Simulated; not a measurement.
# Hf3Si2: what a guessed cell relaxes into, part 3 of 4

Aim: relax a trial structure of Hf3Si2 and see where it ends.

DFT PBE, scalar-relativistic, plane waves, PAW. Earlier steps stand in the parts before.

### Step 4. Final relaxation

The end of the coarse run is made exact in the group found at a tolerance of 0.06 Å and reduced to its primitive cell.

input.yaml

```yaml
crystal:
  lattice:
    - [5.3667611391, 0.0, 0.0]
    - [0.0, 5.3667611391, 0.0]
    - [0.0, 0.0, 4.5301365369]
  atoms:
    - { symbol: Hf, position: [0.0, 0.5, 0.0] }
    - { symbol: Hf, position: [0.5, 0.0, 0.0] }
    - { symbol: Hf, position: [0.0, 0.0, 0.0] }
    - { symbol: Si, position: [0.5, 0.5, 0.5] }
    - { symbol: Si, position: [0.5, 0.5, 0.0] }
basis:
  ecutwfc: 420
kpoints:
  mp_grid: { grid: [8, 8, 8] }
hamiltonian:
  xc: pbe
scf:
  occupations: { method: gaussian, width: 0.1 }
output:
  forces: true
  stress: true
  eigenvalues: true
  write_density: true
  write_potential: true
  elf: true
  volumetric_format: npy
relax:
  adjacent_minimum: "off"
  f_tol: 0.01
  max_steps: 80
  cell: { stress_tol: 0.05 }
```

The run is started by

```
$ dft run input.yaml --threads 1 --pin off --max-ram 2560MiB --backend cpu --events-out ev --progress --plain --runs-dir out
```

The program printed:

```text
Warning: RAYON_NUM_THREADS=1 ignored (pool sized by the plan → 1); use --threads N
[... 9 set-up lines as earlier in the session ...]
Crystal: 5 atoms, lattice volume = 130.478 Å³
Basis set: ecut = 420 eV, 2551 PW (Γ), exchange–correlation on 72×72×64 points (8 copies of the dense FFT grid, shifted against one another)
Bands: 52, of which v1, the nominal top of the filled ones, is band 43 counted from 1 (42 counted from 0)
Symmetry: 16 space group operations
Space group: P4/mmm (ITA 123), of the structure as read, at distance tolerance 5.1e-5 Å
k-points: 75 of 512
[... 8 set-up lines as earlier in the session ...]
SCF iter   1: F=—  HF=-48429.612603 eV  |F-HF|=—  |Δ(HF+E_count)|=         —  Δρ=5.04e-3  dr2=5.95e-2  ethr=1.77e-3  ⟨swp⟩=5.5  Hψ=13056  notcnv=0
preconditioner: auto → Kerker (q_TF=auto, 2.545 Å⁻¹)  [metal: Δε(μ)=0.026 eV  Ē_g=10.922 eV  σ=0.100 eV  W_gap=0.14  n_scr=30 (ndim 8)  ℏωp=25.6 eV  f_vac=0.000  D(μ)=5.13/eV (n_scr^D=38)]
SCF iter   2: F=—  HF=-48429.602754 eV  |F-HF|=—  |Δ(HF+E_count)|=   9.85e-3  Δρ=3.15e-3  dr2=2.47e-2  ethr=6.92e-5  ⟨swp⟩=1.5  Hψ=4843  notcnv=0
SCF iter   3: F=—  HF=-48429.597773 eV  |F-HF|=—  |Δ(HF+E_count)|=   4.98e-3  Δρ=6.68e-4  dr2=1.28e-3  ethr=2.87e-5  ⟨swp⟩=2.0  Hψ=4470  notcnv=0
SCF iter   4: F=—  HF=-48429.597683 eV  |F-HF|=—  |Δ(HF+E_count)|=   9.09e-5  Δρ=3.88e-4  dr2=3.06e-4  ethr=1.49e-6  ⟨swp⟩=2.0  Hψ=6370  notcnv=0
SCF iter   5: F=—  HF=-48429.597630 eV  |F-HF|=—  |Δ(HF+E_count)|=   5.27e-5  Δρ=2.04e-4  dr2=9.53e-5  ethr=3.56e-7  ⟨swp⟩=2.0  Hψ=6806  notcnv=0
SCF iter   6: F=—  HF=-48429.597662 eV  |F-HF|=—  |Δ(HF+E_count)|=   3.21e-5  Δρ=8.90e-5  dr2=2.80e-5  ethr=1.11e-7  ⟨swp⟩=2.0  Hψ=6296  notcnv=0
SCF iter   7: F=—  HF=-48429.597665 eV  |F-HF|=—  |Δ(HF+E_count)|=   2.90e-6  Δρ=3.12e-5  dr2=4.35e-6  ethr=3.26e-8  ⟨swp⟩=2.0  Hψ=4286  notcnv=0
SCF iter   8: F=—  HF=-48429.597665 eV  |F-HF|=—  |Δ(HF+E_count)|=   3.66e-7  Δρ=1.10e-5  dr2=3.98e-7  ethr=5.06e-9  ⟨swp⟩=2.0  Hψ=6401  notcnv=0  defer=1
SCF iter   9: F=—  HF=-48429.597665 eV  |F-HF|=—  |Δ(HF+E_count)|=   2.90e-7  Δρ=1.01e-5  dr2=2.03e-7  ethr=1.16e-10  ⟨swp⟩=14.3  Hψ=35106  notcnv=0
SCF iter  10: F=-48429.597665 eV  HF=-48429.597665 eV  |F-HF|=1.05e-8  |Δ(HF+E_count)|=   6.55e-9  Δρ=2.75e-6  dr2=2.50e-8  ethr=1.16e-10  ⟨swp⟩=6.8  Hψ=27801  notcnv=0
SCF 1 converged in 10 iterations: F = -48429.597665 eV  dr2 = 2.50e-8
relax step   1: F+E_penalty+E_count = -48429.59766491 eV  Δ(F+E_penalty+E_count) = +0.000e0 eV  max|allowed force component| = 5.692e-29 eV/Å  Δτ_max = 0.0000 Å  P = +0.831 GPa  Ω = 130.478 Å³  (10 SCF iters, dr2 threshold 1.00e-7 eV, accepted)
Crystal: 5 atoms, lattice volume = 133.897 Å³
Basis set: ecut = 420 eV, 2619 PW (Γ), exchange–correlation on 72×72×64 points (8 copies of the dense FFT grid, shifted against one another)
[... 2 set-up lines as earlier in the session ...]
iter 1 solved again at ethr=5.46e-5 eV; its pass at ethr=3.10e-3 eV (dr2=4.70e-2 eV) is discarded
SCF iter   1: F=—  HF=-48429.614948 eV  |F-HF|=—  |Δ(HF+E_count)|=         —  Δρ=3.23e-3  dr2=4.46e-2  ethr=5.46e-5  ⟨swp⟩=1.1  Hψ=17624  notcnv=0
preconditioner: auto → Kerker (q_TF=auto, 2.534 Å⁻¹)  [metal: Δε(μ)=0.025 eV  Ē_g=10.938 eV  σ=0.100 eV  W_gap=0.14  n_scr=30 (ndim 8)  ℏωp=25.3 eV  f_vac=0.003  D(μ)=5.70/eV (n_scr^D=46)]
SCF iter   2: F=—  HF=-48429.608153 eV  |F-HF|=—  |Δ(HF+E_count)|=   6.79e-3  Δρ=1.72e-3  dr2=1.28e-2  ethr=5.18e-5  ⟨swp⟩=1.2  Hψ=3926  notcnv=0
SCF iter   3: F=—  HF=-48429.605319 eV  |F-HF|=—  |Δ(HF+E_count)|=   2.83e-3  Δρ=5.15e-4  dr2=1.05e-3  ethr=1.48e-5  ⟨swp⟩=2.0  Hψ=5198  notcnv=0
SCF iter   4: F=—  HF=-48429.604969 eV  |F-HF|=—  |Δ(HF+E_count)|=   3.50e-4  Δρ=3.56e-4  dr2=4.77e-4  ethr=1.22e-6  ⟨swp⟩=2.0  Hψ=7136  notcnv=0
SCF iter   5: F=—  HF=-48429.604810 eV  |F-HF|=—  |Δ(HF+E_count)|=   1.59e-4  Δρ=1.61e-4  dr2=7.78e-5  ethr=5.55e-7  ⟨swp⟩=2.0  Hψ=6219  notcnv=0
SCF iter   6: F=—  HF=-48429.604800 eV  |F-HF|=—  |Δ(HF+E_count)|=   9.78e-6  Δρ=6.48e-5  dr2=8.52e-6  ethr=9.04e-8  ⟨swp⟩=2.0  Hψ=7132  notcnv=0
SCF iter   7: F=—  HF=-48429.604797 eV  |F-HF|=—  |Δ(HF+E_count)|=   2.86e-6  Δρ=3.90e-5  dr2=2.45e-6  ethr=9.91e-9  ⟨swp⟩=2.6  Hψ=7033  notcnv=0
SCF iter   8: F=-48429.604797 eV  HF=-48429.604797 eV  |F-HF|=4.56e-8  |Δ(HF+E_count)|=   3.55e-8  Δρ=1.15e-5  dr2=2.81e-7  ethr=5.81e-10  ⟨swp⟩=7.7  Hψ=31126  notcnv=0
SCF 2 converged in 8 iterations: F = -48429.604797 eV  dr2 = 2.81e-7
relax step   2: F+E_penalty+E_count = -48429.60479722 eV  Δ(F+E_penalty+E_count) = -7.132e-3 eV  max|allowed force component| = 2.035e-28 eV/Å  Δτ_max = 0.0000 Å  P = -1.236 GPa  Ω = 133.897 Å³  energy of the carried Pulay correction = -7.134e-4 eV  (8 SCF iters, dr2 threshold 5.00e-7 eV, accepted)
Crystal: 5 atoms, lattice volume = 131.457 Å³
Basis set: ecut = 420 eV, 2603 PW (Γ), exchange–correlation on 72×72×64 points (8 copies of the dense FFT grid, shifted against one another)
iter 1 solved again at ethr=9.36e-6 eV; its pass at ethr=3.10e-3 eV (dr2=8.05e-3 eV) is discarded
SCF iter   1: F=—  HF=-48429.617674 eV  |F-HF|=—  |Δ(HF+E_count)|=         —  Δρ=1.37e-3  dr2=8.12e-3  ethr=9.36e-6  ⟨swp⟩=1.2  Hψ=17029  notcnv=0
preconditioner: auto → Kerker (q_TF=auto, 2.542 Å⁻¹)  [metal: Δε(μ)=0.009 eV  Ē_g=10.944 eV  σ=0.100 eV  W_gap=0.05  n_scr=30 (ndim 8)  ℏωp=25.5 eV  f_vac=0.000  D(μ)=5.32/eV (n_scr^D=38)]
SCF iter   2: F=—  HF=-48429.616461 eV  |F-HF|=—  |Δ(HF+E_count)|=   1.21e-3  Δρ=7.36e-4  dr2=2.41e-3  ethr=9.36e-6  ⟨swp⟩=1.3  Hψ=3941  notcnv=0
SCF iter   3: F=—  HF=-48429.615937 eV  |F-HF|=—  |Δ(HF+E_count)|=   5.24e-4  Δρ=2.19e-4  dr2=1.91e-4  ethr=2.81e-6  ⟨swp⟩=2.1  Hψ=4877  notcnv=0
SCF iter   4: F=—  HF=-48429.615899 eV  |F-HF|=—  |Δ(HF+E_count)|=   3.83e-5  Δρ=1.64e-4  dr2=9.37e-5  ethr=2.22e-7  ⟨swp⟩=2.0  Hψ=7139  notcnv=0
SCF iter   5: F=—  HF=-48429.615864 eV  |F-HF|=—  |Δ(HF+E_count)|=   3.42e-5  Δρ=7.06e-5  dr2=1.75e-5  ethr=1.09e-7  ⟨swp⟩=2.0  Hψ=6216  notcnv=0
SCF iter   6: F=—  HF=-48429.615861 eV  |F-HF|=—  |Δ(HF+E_count)|=   3.35e-6  Δρ=2.41e-5  dr2=1.39e-6  ethr=2.03e-8  ⟨swp⟩=2.0  Hψ=7133  notcnv=0
SCF iter   7: F=—  HF=-48429.615861 eV  |F-HF|=—  |Δ(HF+E_count)|=   1.20e-8  Δρ=1.37e-5  dr2=3.46e-7  ethr=5.81e-10  ⟨swp⟩=11.1  Hψ=35816  notcnv=0
SCF iter   8: F=-48429.615861 eV  HF=-48429.615861 eV  |F-HF|=6.40e-9  |Δ(HF+E_count)|=   1.80e-7  Δρ=5.17e-6  dr2=5.86e-8  ethr=4.02e-10  ⟨swp⟩=9.2  Hψ=28053  notcnv=0
SCF 3 converged in 8 iterations: F = -48429.615861 eV  dr2 = 5.86e-8
  Residual-converged pass: ⟨swp⟩=1.0  Hψ=4200  notcnv=0  max |occ|·‖R‖ = 7.1e-9 eV (tolerance 1.0e-8 eV)  dr2=5.86e-8  dr2_onsite=1.25e-8  max |Δocc| = 9.8e-11
relax step   3: F+E_penalty+E_count = -48429.61586096 eV  Δ(F+E_penalty+E_count) = -1.106e-2 eV  max|allowed force component| = 4.260e-29 eV/Å  Δτ_max = 0.0000 Å  P = -0.123 GPa  Ω = 131.457 Å³  energy of the carried Pulay correction = -2.618e-4 eV  (8 SCF iters, dr2 threshold 5.00e-7 eV, accepted)
Crystal: 5 atoms, lattice volume = 131.132 Å³
iter 1 solved again at ethr=9.48e-8 eV; its pass at ethr=3.10e-3 eV (dr2=8.16e-5 eV) is discarded
SCF iter   1: F=—  HF=-48429.616088 eV  |F-HF|=—  |Δ(HF+E_count)|=         —  Δρ=1.66e-4  dr2=6.62e-5  ethr=9.48e-8  ⟨swp⟩=2.4  Hψ=16747  notcnv=0
preconditioner: auto → Kerker (q_TF=auto, 2.543 Å⁻¹)  [metal: Δε(μ)=0.014 eV  Ē_g=10.947 eV  σ=0.100 eV  W_gap=0.08  n_scr=30 (ndim 8)  ℏωp=25.5 eV  f_vac=0.001  D(μ)=5.51/eV (n_scr^D=46)]
SCF iter   2: F=—  HF=-48429.616088 eV  |F-HF|=—  |Δ(HF+E_count)|=   7.28e-7  Δρ=9.52e-5  dr2=2.05e-5  ethr=7.70e-8  ⟨swp⟩=1.6  Hψ=3986  notcnv=0
SCF iter   3: F=—  HF=-48429.616084 eV  |F-HF|=—  |Δ(HF+E_count)|=   4.61e-6  Δρ=2.49e-5  dr2=1.77e-6  ethr=2.39e-8  ⟨swp⟩=2.0  Hψ=5391  notcnv=0
SCF iter   4: F=—  HF=-48429.616083 eV  |F-HF|=—  |Δ(HF+E_count)|=   9.30e-7  Δρ=1.52e-5  dr2=7.46e-7  ethr=2.06e-9  ⟨swp⟩=2.3  Hψ=7033  notcnv=0
SCF iter   5: F=—  HF=-48429.616083 eV  |F-HF|=—  |Δ(HF+E_count)|=   1.62e-7  Δρ=6.97e-6  dr2=1.61e-7  ethr=8.67e-10  ⟨swp⟩=2.0  Hψ=5964  notcnv=0
SCF iter   6: F=-48429.616083 eV  HF=-48429.616083 eV  |F-HF|=3.81e-8  |Δ(HF+E_count)|=   1.59e-9  Δρ=3.00e-6  dr2=2.50e-8  ethr=1.02e-10  ⟨swp⟩=8.8  Hψ=27544  notcnv=0
SCF 4 converged in 6 iterations: F = -48429.616083 eV  dr2 = 2.50e-8
relax step   4: F+E_penalty+E_count = -48429.61608262 eV  Δ(F+E_penalty+E_count) = -2.217e-4 eV  max|allowed force component| = 1.136e-29 eV/Å  Δτ_max = 0.0000 Å  P = +0.002 GPa  Ω = 131.132 Å³  energy of the carried Pulay correction = -2.066e-4 eV  (6 SCF iters, dr2 threshold 8.75e-8 eV, accepted)
Basis set: ecut = 420 eV, 2603 PW (Γ), exchange–correlation on 80×80×60 points (8 copies of the dense FFT grid, shifted against one another)
Initial wavefunctions: pseudopotential atomic-orbital guess (no wavefunctions were taken with the density)
iter 1 solved again at ethr=5.45e-7 eV; its pass at ethr=3.10e-3 eV (dr2=4.69e-4 eV) is discarded
SCF iter   1: F=—  HF=-48429.616214 eV  |F-HF|=—  |Δ(HF+E_count)|=         —  Δρ=1.64e-5  dr2=7.78e-8  ethr=5.45e-7  ⟨swp⟩=3.0  Hψ=23097  notcnv=0
eigensolver tolerance schedule: the retry pair's looser diagonalisation over-reported the residual by 6028.56 of it (diagonalisation noise at an unbounded share of the residual, at the tolerance the schedule requests for it); recorded, not acted on — ethr = c·dr2/N_el stays at c = 1.0e-1
preconditioner: auto → Kerker (q_TF=auto, 2.543 Å⁻¹)  [metal: Δε(μ)=0.014 eV  Ē_g=10.948 eV  σ=0.100 eV  W_gap=0.08  n_scr=30 (ndim 8)  ℏωp=25.5 eV  f_vac=0.001  D(μ)=5.52/eV (n_scr^D=46)]
SCF iter   2: F=—  HF=-48429.616301 eV  |F-HF|=—  |Δ(HF+E_count)|=   8.70e-5  Δρ=8.82e-6  dr2=2.79e-8  ethr=9.04e-11  ⟨swp⟩=3.8  Hψ=10219  notcnv=0
SCF iter   3: F=—  HF=-48429.616301 eV  |F-HF|=—  |Δ(HF+E_count)|=   5.14e-8  Δρ=1.98e-6  dr2=6.35e-9  ethr=3.25e-11  ⟨swp⟩=2.0  Hψ=4924  notcnv=0
SCF iter   4: F=—  HF=-48429.616301 eV  |F-HF|=—  |Δ(HF+E_count)|=   1.88e-9  Δρ=8.18e-7  dr2=2.00e-9  ethr=7.38e-12  ⟨swp⟩=2.0  Hψ=6454  notcnv=0
SCF iter   5: F=—  HF=-48429.616301 eV  |F-HF|=—  |Δ(HF+E_count)|=  3.13e-10  Δρ=5.57e-7  dr2=8.79e-10  ethr=2.33e-12  ⟨swp⟩=2.0  Hψ=6809  notcnv=0
SCF iter   6: F=—  HF=-48429.616301 eV  |F-HF|=—  |Δ(HF+E_count)|=  5.82e-11  Δρ=1.77e-7  dr2=1.02e-10  ethr=1.02e-12  ⟨swp⟩=2.0  Hψ=6437  notcnv=0
SCF iter   7: F=-48429.616301 eV  HF=-48429.616301 eV  |F-HF|=2.18e-11  |Δ(HF+E_count)|=  1.46e-11  Δρ=9.37e-8  dr2=1.56e-11  ethr=1.00e-12  ⟨swp⟩=6.4  Hψ=20293  notcnv=0
SCF 5 converged in 7 iterations: F = -48429.616301 eV  dr2 = 1.56e-11
relax step   5: F+E_penalty+E_count = -48429.61630084 eV  Δ(F+E_penalty+E_count) = -2.182e-4 eV  max|allowed force component| = 2.879e-29 eV/Å  Δτ_max = 0.0000 Å  P = +0.002 GPa  Ω = 131.132 Å³  stress off target by 2.26e-2 GPa  SCF on the basis re-selected at this cell (its energy is not comparable with the rows above)  (7 SCF iters)
basis re-selected at this cell: Δ(F+E_penalty+E_count) = -2.182e-4 eV, ΔP = -0.000 GPa vs the last step (what re-selecting the basis moved, of the pressure what is left beyond the Pulay correction that the steps carried, after the strain that the cell walked since its last selection, with what the two solves' SCF thresholds leave and, on support functions, any second-order correction that the steps lacked; it is no measure of the basis error at this ecutwfc). The dense FFT grid was sized anew with the basis: this SCF ran on 40×40×30 points, the steps before it on 36×36×32, so part of this shift can come from that change (see relax.cell in the input reference). This SCF's stress stands 2.26e-2 GPa from its target on what of the cell is left free (relax.cell.stress_tol is 5.00e-2 GPa) and its largest allowed force component is 2.88e-29 eV/Å (relax.f_tol is 1.00e-2 eV/Å): within both
SCF converged after 7 iterations
Free energy (F): -48429.616301 eV
Harris-Foulkes:  -48429.616301 eV  (|F-HF|=2.18e-11)
Internal energy: -48429.588691 eV  (E = F + TS)
E sigma→0 (E₀):  -48429.602496 eV
Entropy (-TS):   -0.027610 eV (-5.522 meV/atom)
Fermi energy:    11.546807 eV
--- Per-component energies (eV) ---
  E_band       = -510.668738
  E_kinetic    = 1355.295859
  E_local      = -21971.692851  (includes V_loc(G=0)·N_el)
  E_nonlocal   = -3680.966509
  E_hartree    = 10206.122142
  E_xc         = -1008.171200
  E_vxc        = -888.754556  (∫ρ·V_xc dr)
  E_paw        = -21807.645151  (= ΣΔE_a)
  E_vpaw       = 4263.204893  (= ΣTr[D̂ρ^β])
  E_aug_tail   = 0.000010  (compensation charges beyond the density's cutoff)
  E_ewald      = -11522.530992
  E_smearing   = -0.027610  (= −TS)
  E_closure    = -0.000000  (closes the sum)
  Σ components = -48429.616301   (vs F -48429.616301, Δ=0.00e0)
--- Forces (eV/Å), atoms counted from 1 ---
  atom   1  Hf    -0.00000000    -0.00000000     0.00000000
  atom   2  Hf     0.00000000     0.00000000     0.00000000
  atom   3  Hf     0.00000000     0.00000000     0.00000000
  atom   4  Si    -0.00000000    -0.00000000     0.00000000
  atom   5  Si     0.00000000     0.00000000     0.00000000
  max |Σ_I F_I| component: 4.54e-29 eV/Å
--- Stress (GPa, compression-positive) ---
        0.013719       0.000000       0.000000
        0.000000       0.013719       0.000000
        0.000000       0.000000      -0.022601
  P = ⅓ Tr σ = 0.0016 GPa (0.016 kbar)
--- Band table (eV; the first three rows and the last of 75) ---
  k-point 0: bands = ["-50.7790", "-50.7562", "-50.3043", "-20.0083", "-20.0083", "-19.5999", "-19.5485", "-19.4107", "-19.4107", "-19.1088", "-18.3380", "-18.3380", "-0.7989", "-0.7946", "-0.7946", "-0.7933", "-0.7761", "-0.7761", "-0.7511", "-0.7466", "-0.7454", "-0.7431", "-0.6995", "-0.6995", "-0.6879", "-0.6879", "-0.3489", "-0.3347", "-0.3347", "-0.3075", "-0.2934", "-0.2570", "-0.2570", "0.7160", "7.2116", "7.4281", "7.9272", "8.6333", "8.6333", "8.9482", "9.5274", "10.7412", "10.7412", "11.1196", "11.2814", "12.8365", "12.8365", "13.2390", "13.6538", "14.7824", "14.7824", "15.0828"]
  k-point 1: bands = ["-50.7790", "-50.7562", "-50.3043", "-20.0081", "-20.0081", "-19.6012", "-19.5496", "-19.4106", "-19.4106", "-19.1098", "-18.3379", "-18.3379", "-0.7992", "-0.7944", "-0.7944", "-0.7936", "-0.7759", "-0.7759", "-0.7512", "-0.7469", "-0.7455", "-0.7431", "-0.6995", "-0.6995", "-0.6879", "-0.6879", "-0.3491", "-0.3346", "-0.3346", "-0.3075", "-0.2934", "-0.2570", "-0.2570", "0.8250", "6.0670", "7.5326", "8.6812", "8.6812", "8.9667", "9.0947", "9.5582", "10.6322", "10.6322", "11.2533", "11.4329", "12.5352", "12.5352", "13.2534", "13.8247", "15.0252", "15.0252", "15.0853"]
  k-point 2: bands = ["-50.7790", "-50.7562", "-50.3043", "-20.0078", "-20.0078", "-19.6043", "-19.5521", "-19.4103", "-19.4103", "-19.1121", "-18.3378", "-18.3378", "-0.7999", "-0.7941", "-0.7941", "-0.7941", "-0.7756", "-0.7756", "-0.7514", "-0.7475", "-0.7455", "-0.7432", "-0.6995", "-0.6995", "-0.6878", "-0.6878", "-0.3497", "-0.3343", "-0.3343", "-0.3076", "-0.2935", "-0.2570", "-0.2570", "1.1454", "4.7809", "7.7365", "8.8133", "8.8133", "9.0124", "9.6227", "10.3701", "10.3862", "10.3862", "11.7749", "11.8957", "11.9800", "11.9800", "13.3001", "14.3060", "14.8170", "15.0915", "15.3955"]
  k-point 74: bands = ["-50.7577", "-50.7577", "-50.3256", "-19.5616", "-19.5616", "-19.4631", "-19.3964", "-19.3808", "-19.3461", "-19.1601", "-19.0473", "-19.0473", "-0.8001", "-0.7964", "-0.7964", "-0.7891", "-0.7770", "-0.7733", "-0.7469", "-0.7469", "-0.7432", "-0.7432", "-0.7065", "-0.6948", "-0.6867", "-0.6827", "-0.3581", "-0.3444", "-0.3444", "-0.3096", "-0.3051", "-0.2825", "-0.2825", "2.9748", "3.0281", "7.4568", "7.4568", "9.4874", "9.4874", "10.4323", "10.7514", "12.1460", "12.1460", "12.4558", "13.2935", "13.2935", "13.2957", "13.3470", "13.4055", "13.4249", "13.8056", "13.8056"]
--- Relaxed structure (4 steps of the walk, 4 accepted, 1 SCFs on fresh bases) ---
  F+E_penalty+E_count = -48429.61630084 eV   max|allowed force component| = 2.879e-29 eV/Å   (the final SCF, on the basis selected at the relaxed cell)
  cell:  # Å, volume = 131.1323 Å³
    - [5.413841059857248, 7.641971462821785e-34, 0.0]
    - [7.896703844915844e-34, 5.413841059857248, 0.0]
    - [0.0, 0.0, 4.474026359939191]
  atoms:
    - { symbol: Hf, position: [1.3457348117906534e-35, 0.5, 0.0] }
    - { symbol: Hf, position: [0.5, -9.420143682534595e-36, 0.0] }
    - { symbol: Hf, position: [6.72867405895327e-36, 1.4130215523801866e-35, 0.0] }
    - { symbol: Si, position: [0.5, 0.5, 0.5] }
    - { symbol: Si, position: [0.5, 0.5, 0.0] }
```

Wall time 2.6 min (1 thread of Arm Neoverse V2, shared host); peak memory 0.63 GiB.

Relaxation path:

| step | energy from step 1 (eV/cell) | largest force component (eV/Å) | pressure (GPa) | volume (Å³) |
| --- | --- | --- | --- | --- |
| 1 | 0.0000 | 0.0000 | 0.83 | 130.48 |
| 2 | -0.0071 | 0.0000 | -1.24 | 133.90 |
| 3 | -0.0182 | 0.0000 | -0.12 | 131.46 |
| 4 | -0.0184 | 0.0000 | 0.00 | 131.13 |
| 5 | -0.0186 | 0.0000 | 0.00 | 131.13 |

Step 1 is the start. Step 5 repeats the geometry before it on a plane-wave basis chosen anew for that cell, so its energy need not be comparable with the rows above.

|  | before | after | change |
| --- | --- | --- | --- |
| a (Å) | 5.367 | 5.414 | +0.9 % |
| b (Å) | 5.367 | 5.414 | +0.9 % |
| c (Å) | 4.530 | 4.474 | -1.2 % |
| volume (Å³/atom) | 26.10 | 26.23 | +0.5 % |
| shortest distance (Å) | 2.265 | 2.237 | -1.2 % |
| space group (0.01 Å) | P4/mmm | P4/mmm | same |

The run keeps the 16 symmetry operations of the start, so it could not have lowered the symmetry.

Density in a lattice plane of the grid's cell (edges 5.41 and 5.41 Å, at 0.000 of the third edge), which holds Hf and Si.

Values in e/Å³, 12 rows by 12 columns:
```
15.16  6.50  0.84  0.31  0.85  6.53 15.26  6.53  0.85  0.31  0.84  6.50
 1.65  0.84  0.28  0.20  0.26  0.79  1.57  0.79  0.26  0.20  0.28  0.84
 0.40  0.31  0.20  0.17  0.20  0.27  0.32  0.27  0.20  0.17  0.20  0.31
 1.65  0.85  0.26  0.20  0.27  0.37  0.42  0.37  0.27  0.20  0.26  0.85
15.10  6.53  0.79  0.27  0.37  0.38  0.25  0.38  0.37  0.27  0.79  6.53
35.53 15.26  1.57  0.32  0.42  0.25  0.05  0.25  0.42  0.32  1.57 15.26
15.10  6.53  0.79  0.27  0.37  0.38  0.25  0.38  0.37  0.27  0.79  6.53
 1.65  0.85  0.26  0.20  0.27  0.37  0.42  0.37  0.27  0.20  0.26  0.85
 0.40  0.31  0.20  0.17  0.20  0.27  0.32  0.27  0.20  0.17  0.20  0.31
 1.65  0.84  0.28  0.20  0.26  0.79  1.57  0.79  0.26  0.20  0.28  0.84
15.16  6.50  0.84  0.31  0.85  6.53 15.26  6.53  0.85  0.31  0.84  6.50
35.62 15.16  1.65  0.40  1.65 15.10 35.53 15.10  1.65  0.40  1.65 15.16
```
Columns run along the first of these edges and rows up along the second, over one cell in 12 and 12 even steps from the bottom left corner. Atoms in the plane (fractional): Hf at (0.00, 0.50), Hf at (0.50, 1.00), Hf at (0.00, 0.00), Si at (0.50, 0.50).

ELF in the same plane.

Values, 12 rows by 12 columns:
```
0.82 0.70 0.29 0.31 0.31 0.72 0.84 0.72 0.31 0.31 0.29 0.70
0.46 0.29 0.20 0.35 0.18 0.27 0.46 0.27 0.18 0.35 0.20 0.29
0.33 0.31 0.35 0.47 0.45 0.40 0.39 0.40 0.45 0.47 0.35 0.31
0.46 0.31 0.18 0.45 0.72 0.77 0.75 0.77 0.72 0.45 0.18 0.31
0.80 0.72 0.27 0.40 0.77 0.57 0.34 0.57 0.77 0.40 0.27 0.72
0.77 0.84 0.46 0.39 0.75 0.34 0.56 0.34 0.75 0.39 0.46 0.84
0.80 0.72 0.27 0.40 0.77 0.57 0.34 0.57 0.77 0.40 0.27 0.72
0.46 0.31 0.18 0.45 0.72 0.77 0.75 0.77 0.72 0.45 0.18 0.31
0.33 0.31 0.35 0.47 0.45 0.40 0.39 0.40 0.45 0.47 0.35 0.31
0.46 0.29 0.20 0.35 0.18 0.27 0.46 0.27 0.18 0.35 0.20 0.29
0.82 0.70 0.29 0.31 0.31 0.72 0.84 0.72 0.31 0.31 0.29 0.70
0.78 0.82 0.46 0.33 0.46 0.80 0.77 0.80 0.46 0.33 0.46 0.82
```
Columns run along the first of these edges and rows up along the second, over one cell in 12 and 12 even steps from the bottom left corner. Atoms in the plane (fractional): Hf at (0.00, 0.50), Hf at (0.50, 1.00), Hf at (0.00, 0.00), Si at (0.50, 0.50).

Both are smooth fields of the valence electrons: close to the nuclei they are not physical.

Maxima of ELF outside the ion cores: 0.82 on the Si–Si line, 0.9 Å from Si; 0.79 beside Si, off the lines to its neighbours, 1.0 Å from Si; 0.75 in the shell around Si, 1.0 Å from Si.

[end of part 3 of 4]
